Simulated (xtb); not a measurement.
# [C2H4AsO2]− (SMILES O=C([O-])C[AsH2]) at GFN2-xTB

Aim: the vertical singlet–triplet gap of [C2H4AsO2]− at GFN2-xTB, from 2 runs. 

Program for the calculation: xtb 6.7.1.

6 further runs of the same task are left out: 6 set aside as unsound or not needed.

## Step 1: Starting point

[C2H4AsO2]−: 9 atoms, total charge -1, spin state singlet. As SMILES, `O=C([O-])C[AsH2]`. The shape comes from GFN2-xTB, which is rough for such elements, and wasn't checked as a minimum. This is one conformer, not always the lowest.

Bond lengths: O1–C2 1.258 Å, C2–O3 1.230 Å, C2–C4 1.558 Å, C4–As5 1.950 Å, C4–H6 1.097 Å, C4–H7 1.095 Å, As5–H8 1.497 Å, As5–H9 1.581 Å. Some angles: O1–C2–O3 127.8°, O1–C2–C4 112.5°, O3–C2–C4 119.7°, C2–C4–As5 100.0°, C2–C4–H6 110.2°, C2–C4–H7 111.7°, As5–C4–H6 112.5°, As5–C4–H7 114.6°, C4–As5–H8 96.4°, C4–As5–H9 94.9°.

## Step 2: Energy and forces at GFN2-xTB

Contents of xtb.inp:

```
$chrg -1
$spin 0
$end
```

Contents of coord:

```
$coord
     -2.526696109453      0.689957905362      2.359719909081  o
     -0.271685924937      1.423549586942      2.189285509901  c
      0.789867725571      3.065797178287      3.444668369013  o
      1.224844884937     -0.007294342841      0.095639039167  c
     -1.439763437091     -2.181216379349     -1.226961378197  as
      2.782527232205     -1.084835076364      0.938286815399  h
      2.041130981731      1.296182046142     -1.288887703301  h
     -2.679518261152     -0.214899654892     -2.840863077672  h
      0.079274010928     -2.987241263286     -3.670868586131  h
$end
```

On the command line:

```
xtb coord --grad --input xtb.inp --gfn 2 --json > coord.out
```

What it wrote:

```text
* xtb version 6.7.1
[...]
          :  # basis functions                  30          :
[...]
          :  # electrons                        30          :
[...]
          :  Hamiltonian                  GFN2-xTB          :
[...]
          :  net charge                         -1          :
          :  unpaired electrons                  0          :
[...]
   *** convergence criteria satisfied after 12 iterations ***
[...]
         ::                     SUMMARY                     ::
         :::::::::::::::::::::::::::::::::::::::::::::::::::::
         :: total energy             -17.057237355420 Eh    ::
         :: gradient norm              0.000945346012 Eh/a0 ::
         :: HOMO-LUMO gap              5.080958938478 eV    ::
         ::.................................................::
         :: SCC energy               -17.171395943750 Eh    ::
         :: -> isotropic ES            0.183957671478 Eh    ::
         :: -> anisotropic ES         -0.001766347703 Eh    ::
         :: -> anisotropic XC         -0.001605114399 Eh    ::
         :: -> dispersion             -0.006529191638 Eh    ::
         :: repulsion energy           0.114158588330 Eh    ::
         :: add. restraining           0.000000000000 Eh    ::
         :: total charge              -1.000000000000 e     ::
         :::::::::::::::::::::::::::::::::::::::::::::::::::::
[...]
        15        2.0000           -0.1889670              -5.1421 (HOMO)
        16                         -0.0022452              -0.0611 (LUMO)
[...]
     #   Z          covCN         q      C6AA      α(0)
     1   8          1.090    -0.522    24.146     6.594
     2   6          2.907     0.368    20.775     7.474
     3   8          0.856    -0.570    25.394     6.756
     4   6          3.742    -0.105    22.576     6.779
     5  33          3.309     0.031   213.289    26.762
     6   1          0.924    -0.006     3.172     2.785
     7   1          0.924     0.001     3.045     2.729
     8   1          0.972    -0.056     4.233     3.215
     9   1          0.958    -0.140     7.192     4.192
[...]
     #   Z sym  total        # sym  WBO       # sym  WBO       # sym  WBO
 ---------------------------------------------------------------------------
     1   8      2.032 --     2      1.434     5      0.306     3      0.205
     2   6      3.939 --     3      1.577     1      1.434     4      0.908
     3   8      1.878 --     2      1.577     1      0.205
     4   6      3.972 --     5      1.039     7      0.952     6      0.951
                             2      0.908
     5  33      3.367 --     4      1.039     8      0.983     9      0.947
                             1      0.306
     6   1      1.000 --     4      0.951
     7   1      1.000 --     4      0.952
     8   1      0.997 --     5      0.983
     9   1      0.980 --     5      0.947
 ---------------------------------------------------------------------------
[...]
molecular dipole:
                 x           y           z       tot (Debye)
 q only:        0.720      -1.211      -1.771
   full:        1.279      -0.737      -1.868       6.052
molecular quadrupole (traceless):
[...]
          | TOTAL ENERGY              -17.057237355420 Eh   |
          | GRADIENT NORM               0.000945346012 Eh/α |
          | HOMO-LUMO GAP               5.080958938478 eV   |
           -------------------------------------------------
[...]
```

Standard error:

```text
normal termination of xtb
```

Wall time 0.026 s (1 thread of Arm Neoverse V1, shared host).

## Step 3: The triplet at the same level

Contents of geom.xyz:

```xyz
9
C2H4AsO2
O     -1.33707000     0.36511000     1.24871000
C     -0.14377000     0.75331000     1.15852000
O      0.41798000     1.62235000     1.82284000
C      0.64816000    -0.00386000     0.05061000
As    -0.76189000    -1.15425000    -0.64928000
H      1.47245000    -0.57407000     0.49652000
H      1.08012000     0.68591000    -0.68205000
H     -1.41794000    -0.11372000    -1.50332000
H      0.04195000    -1.58078000    -1.94254000
```

On the command line:

```
xtb geom.xyz --grad --chrg -1 --uhf 2 --gfn 2 -P 1 > xtb.out 2> xtb.err
```

What it wrote:

```text
* xtb version 6.7.1
[...]
          :  # basis functions                  30          :
[...]
          :  # electrons                        30          :
[...]
          :  Hamiltonian                  GFN2-xTB          :
[...]
          :  net charge                         -1          :
          :  unpaired electrons                  2          :
[...]
   *** convergence criteria satisfied after 25 iterations ***
[...]
         ::                     SUMMARY                     ::
         :::::::::::::::::::::::::::::::::::::::::::::::::::::
         :: total energy             -16.857013023050 Eh    ::
         :: gradient norm              0.120045503437 Eh/a0 ::
         :: HOMO-LUMO gap              0.037765130547 eV    ::
         ::.................................................::
         :: SCC energy               -16.971171611384 Eh    ::
         :: -> isotropic ES            0.165056613202 Eh    ::
         :: -> anisotropic ES         -0.008351905629 Eh    ::
         :: -> anisotropic XC         -0.003322870001 Eh    ::
         :: -> dispersion             -0.006529161111 Eh    ::
         :: repulsion energy           0.114158588334 Eh    ::
         :: add. restraining           0.000000000000 Eh    ::
         :: total charge              -1.000000000000 e     ::
         :::::::::::::::::::::::::::::::::::::::::::::::::::::
[...]
        16        0.6749            0.0020368               0.0554 (HOMO)
        17        0.3251            0.0034246               0.0932 (LUMO)
[...]
     #   Z          covCN         q      C6AA      α(0)
     1   8          1.090    -0.462    22.837     6.413
     2   6          2.907     0.282    22.245     7.734
     3   8          0.856    -0.511    24.020     6.571
     4   6          3.742    -0.039    21.345     6.591
     5  33          3.309    -0.045   215.478    26.899
     6   1          0.924    -0.001     3.078     2.744
     7   1          0.924    -0.001     3.084     2.746
     8   1          0.972    -0.075     4.748     3.405
     9   1          0.958    -0.148     7.561     4.298
[...]
     #   Z sym  total        # sym  WBO       # sym  WBO       # sym  WBO
 ---------------------------------------------------------------------------
     1   8      1.976 --     2      1.299     5      0.276     3      0.273
                             4      0.108
     2   6      3.458 --     3      1.396     1      1.299     4      0.738
     3   8      1.837 --     2      1.396     1      0.273     4      0.109
     4   6      3.811 --     7      0.954     6      0.951     5      0.937
                             2      0.738     3      0.109     1      0.108
     5  33      3.179 --     9      0.942     4      0.937     8      0.928
                             1      0.276
     6   1      0.992 --     4      0.951
     7   1      0.989 --     4      0.954
     8   1      0.949 --     5      0.928
     9   1      0.970 --     5      0.942
 ---------------------------------------------------------------------------
[...]
molecular dipole:
                 x           y           z       tot (Debye)
 q only:        0.888      -0.929      -1.426
   full:        1.621      -0.160      -1.459       5.558
molecular quadrupole (traceless):
[...]
          | TOTAL ENERGY              -16.857013023050 Eh   |
          | GRADIENT NORM               0.120045503437 Eh/α |
          | HOMO-LUMO GAP               0.037765130547 eV   |
           -------------------------------------------------
[...]
```

Standard error:

```text
normal termination of xtb
```

Run time: 0.03 s. Hardware: 1 thread of Arm Neoverse V1, shared host.

## Step 4: Results

Level: GFN2-xTB.

| quantity | value |
| --- | --- |
| singlet: total energy | -17.05724 Eh |
| singlet: HOMO energy | -5.14 eV |
| singlet: LUMO energy | -0.06 eV |
| singlet: HOMO–LUMO gap | 5.08 eV |
| singlet: dispersion energy | -17.14 kJ/mol |
| singlet: largest force on an atom | 0.034 eV/Å |
| singlet: mean polarisability (D4 model) | 67.3 bohr³ |
| triplet: total energy | -16.85701 Eh |
| triplet: HOMO energy (partly filled) | 0.06 eV |
| triplet: LUMO energy | 0.09 eV |
| triplet: dispersion energy | -17.14 kJ/mol |
| triplet: largest force on an atom | 4.352 eV/Å |
| triplet: mean polarisability (D4 model) | 67.4 bohr³ |
| vertical energy of the triplet above the singlet | 5.448 eV |

**Reading.** The method runs without spin polarisation, so open shells lack the exchange term that lowers high spin: such gaps come out too high and can have the wrong sign. At this shape the triplet lies 5.45 eV (126 kcal/mol) above the singlet. For an anion a state so high probably lies above electron detachment. Mulliken charges (singlet) run from -0.57 on O3 to +0.37 on C2. Mulliken charges (triplet) run from -0.51 on O3 to +0.28 on C2. The HOMO (triplet) lies at positive energy, 0.06 eV: the electron is unbound at this level or held by a compact basis; values depend on the basis.
